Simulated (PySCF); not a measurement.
# SiF3 (trifluorosilyl) at UMP2/STO-3G

Aim: the energy change on altering one bond length of SiF3 (trifluorosilyl) at UMP2/STO-3G, from 2 runs. 

Program for the calculation: PySCF 2.14.0.

20 further runs of the same task are left out: 9 that didn't finish, 11 set aside as unsound or not needed.

### Step 1. The system as given

The species is SiF3 (4 atoms), meant as a doublet with charge 0. SMILES: `F[Si](F)F`. The shape is that of a GFN2-xTB optimisation.

Bond lengths: F1–Si2 1.590 Å, Si2–F3 1.590 Å, Si2–F4 1.590 Å. Angles: F1–Si2–F3 104.5°, F1–Si2–F4 104.3°, F3–Si2–F4 104.5°.

### Step 2. The energy at UMP2/STO-3G

job.py

```python
from pyscf import gto, mp

mol = gto.M(
    atom='F 0.787890 -0.508980 1.119030; Si -0.325240 0.244050 0.268860; F -0.962750 -0.889100 -0.646850; F 0.500100 1.154030 -0.741040',
    verbose=3,
    max_memory=1860,
    basis='sto-3g',
    spin=1,
)

mf = mol.UHF()
mf.conv_tol = 1e-10
mf.kernel()
if not mf.converged:
    mf = mf.newton().run(mf.mo_coeff, mf.mo_occ)

pt = mp.MP2(mf, frozen=8).run()
energy = pt.e_tot
print('Final energy', energy)
```

Command:

```bash
$ OMP_NUM_THREADS=1 python job.py
```

The program printed:

```text
converged SCF energy = -579.7287106374  <S^2> = 0.7587777  2S+1 = 2.0087585
E(UMP2) = -579.80001134203  E_corr = -0.0713007046296896
E(SCS-UMP2) = -579.801186981306  E_corr = -0.0724763439062217
Final energy -579.8000113420295
```

Wall time 0.83 s (1 thread of Arm Neoverse V1, shared host); peak memory 0.12 GiB.

### Step 3. The distorted shape at the same level

calc.py

```python
from pyscf import gto, mp

mol = gto.M(
    atom=[
    ('F', (2.791520, -1.864431, 2.649333)),
    ('Si', (-0.325240, 0.244050, 0.268860)),
    ('F', (-0.962750, -0.889100, -0.646850)),
    ('F', (0.500100, 1.154030, -0.741040)),
],
    basis='sto-3g',
    spin=1,
    max_memory=1860,
    charge=0,
    verbose=4,
)

hf = mol.UHF()
hf.conv_tol = 1e-10
hf.kernel()
if not hf.converged:
    hf = hf.newton().run(hf.mo_coeff, hf.mo_occ)

pt = mp.MP2(hf, frozen=8).run()
energy = pt.e_tot
print('Final energy', energy)
```

Command:

```bash
$ OMP_NUM_THREADS=1 python calc.py
```

The program printed:

```text
PySCF version 2.14.0

[INPUT] num. atoms = 4
[INPUT] num. electrons = 41
[INPUT] charge = 0
[INPUT] spin (= nelec alpha-beta = 2S) = 1
[INPUT] symmetry False subgroup None
[INPUT] Mole.unit = angstrom
[INPUT] Symbol           X                Y                Z      unit          X                Y                Z       unit  Magmom
[INPUT]  1 F      2.791520000000  -1.864431000000   2.649333000000 AA    5.275208271246  -3.523263968149   5.006513782772 Bohr   0.0
[INPUT]  2 Si    -0.325240000000   0.244050000000   0.268860000000 AA   -0.614614524754   0.461187660700   0.508071765851 Bohr   0.0
[INPUT]  3 F     -0.962750000000  -0.889100000000  -0.646850000000 AA   -1.819333826425  -1.680155497351  -1.222369343675 Bohr   0.0
[INPUT]  4 F      0.500100000000   1.154030000000  -0.741040000000 AA    0.945052034895   2.180800639532  -1.400362647348 Bohr   0.0

nuclear repulsion = 132.724062444708
number of shells = 14
number of NR pGTOs = 72
number of NR cGTOs = 24
basis = sto-3g
ecp = {}

******** <class 'pyscf.scf.uhf.UHF'> ********
method = UHF
initial guess = minao
damping factor = 0
level_shift factor = 0
DIIS = <class 'pyscf.scf.diis.CDIIS'>
diis_start_cycle = 1
diis_space = 8
diis_damp = 0
SCF conv_tol = 1e-10
SCF conv_tol_grad = None
SCF max_cycles = 50
direct_scf = True
direct_scf_tol = 1e-13
number electrons alpha = 21  beta = 20
Set gradient conv threshold to 1e-05
init E= -578.92358240679
[... the frontier-level lines of each cycle are left out ...]

cycle= 1 E= -579.04821716939  delta_E= -0.125  |g|= 0.354  |ddm|= 1.73
cycle= 2 E= -574.077981345834  delta_E= 4.97  |g|= 0.233  |ddm|= 3.65
cycle= 3 E= -579.16057320622  delta_E= -5.08  |g|= 0.163  |ddm|= 3.62
cycle= 4 E= -579.171980297388  delta_E= -0.0114  |g|= 0.11  |ddm|= 0.105




cycle= 5 E= -577.186399120645  delta_E= 1.99  |g|= 0.172  |ddm|= 2.84
cycle= 6 E= -578.994887506597  delta_E= -1.81  |g|= 0.129  |ddm|= 1.65
cycle= 7 E= -578.996399273152  delta_E= -0.00151  |g|= 0.124  |ddm|= 0.0186
cycle= 8 E= -578.997286085682  delta_E= -0.000887  |g|= 0.121  |ddm|= 0.0115
cycle= 9 E= -578.999528929237  delta_E= -0.00224  |g|= 0.116  |ddm|= 0.0703
cycle= 10 E= -578.999637291091  delta_E= -0.000108  |g|= 0.116  |ddm|= 0.0136
[... cycles 11 to 31 left out ...]
cycle= 32 E= -579.666007760069  delta_E= 2.25e-07  |g|= 8.37e-05  |ddm|= 0.00191
cycle= 33 E= -579.666007613428  delta_E= 1.47e-07  |g|= 8.35e-05  |ddm|= 0.00124
cycle= 34 E= -579.66600685351  delta_E= 7.6e-07  |g|= 8.26e-05  |ddm|= 0.00649
cycle= 35 E= -579.666001933326  delta_E= 4.92e-06  |g|= 7.63e-05  |ddm|= 0.0443
cycle= 36 E= -579.665989052389  delta_E= 1.29e-05  |g|= 5.48e-05  |ddm|= 0.146
cycle= 37 E= -579.665981839109  delta_E= 7.21e-06  |g|= 2.94e-05  |ddm|= 0.145
cycle= 38 E= -579.665980313881  delta_E= 1.53e-06  |g|= 1.11e-05  |ddm|= 0.0834
cycle= 39 E= -579.665980237661  delta_E= 7.62e-08  |g|= 4.6e-06  |ddm|= 0.0194
cycle= 40 E= -579.665980235006  delta_E= 2.66e-09  |g|= 2.13e-06  |ddm|= 0.00404
cycle= 41 E= -579.665980235011  delta_E= -4.77e-12  |g|= 1.23e-06  |ddm|= 0.000709
Extra cycle  E= -579.665980235015  delta_E= -3.64e-12  |g|= 9.15e-07  |ddm|= 3.77e-06
converged SCF energy = -579.665980235015  <S^2> = 0.75  2S+1 = 2

******** <class 'pyscf.mp.ump2.UMP2'> ********
nocc = (np.int64(13), np.int64(12)), nmo = (16, 16)
frozen orbitals 8
E(UMP2) = -579.735796732909  E_corr = -0.0698164978942301
E(SCS-UMP2) = -579.736610838002  E_corr = -0.0706306029870619
E_corr(same-spin) = -0.0151721474838624
E_corr(oppo-spin) = -0.0546443504103676
Final energy -579.7357967329087
```

It took 1.1 s on 1 thread of Arm Neoverse V1, shared host; peak memory 0.12 GiB.

### Step 4. Outcome

At UMP2/STO-3G, 8 core orbitals frozen:

| quantity | value |
| --- | --- |
| first shape: total energy | -579.80001 Eh |
| first shape: dipole moment (Hartree–Fock density) | 2.08 D |
| first shape: HOMO energy (Hartree–Fock orbitals) (highest over α and β) | -7.31 eV |
| first shape: LUMO energy (Hartree–Fock orbitals) (lowest over α and β) | 4.84 eV |
| first shape: correlation energy (8 core orbitals frozen) | -71.3 mEh |
| first shape: ⟨S²⟩ of the reference determinant | 0.759 |
| distorted shape: total energy | -579.73580 Eh |
| distorted shape: dipole moment (Hartree–Fock density) | 0.65 D |
| distorted shape: HOMO energy (Hartree–Fock orbitals) (highest over α and β) | -6.67 eV |
| distorted shape: LUMO energy (Hartree–Fock orbitals) (lowest over α and β) | 6.88 eV |
| distorted shape: correlation energy (8 core orbitals frozen) | -69.8 mEh |
| distorted shape: ⟨S²⟩ of the reference determinant | 0.750 |
| energy change with the F1–Si2 bond stretched from 1.590 to 4.453 Å | 1.747 eV |

What this shows: With the F1–Si2 bond stretched from 1.590 to 4.453 Å the energy rises by 1.75 eV (40 kcal/mol). The first shape isn't relaxed at this level, so the change isn't measured from a minimum. The minimal basis adds a large error of its own. Mulliken charges (first shape) of the mean-field density run from -0.34 on F1 to +1.01 on Si2. Mulliken charges (distorted shape) of the mean-field density run from -0.36 on F3 to +0.71 on Si2.
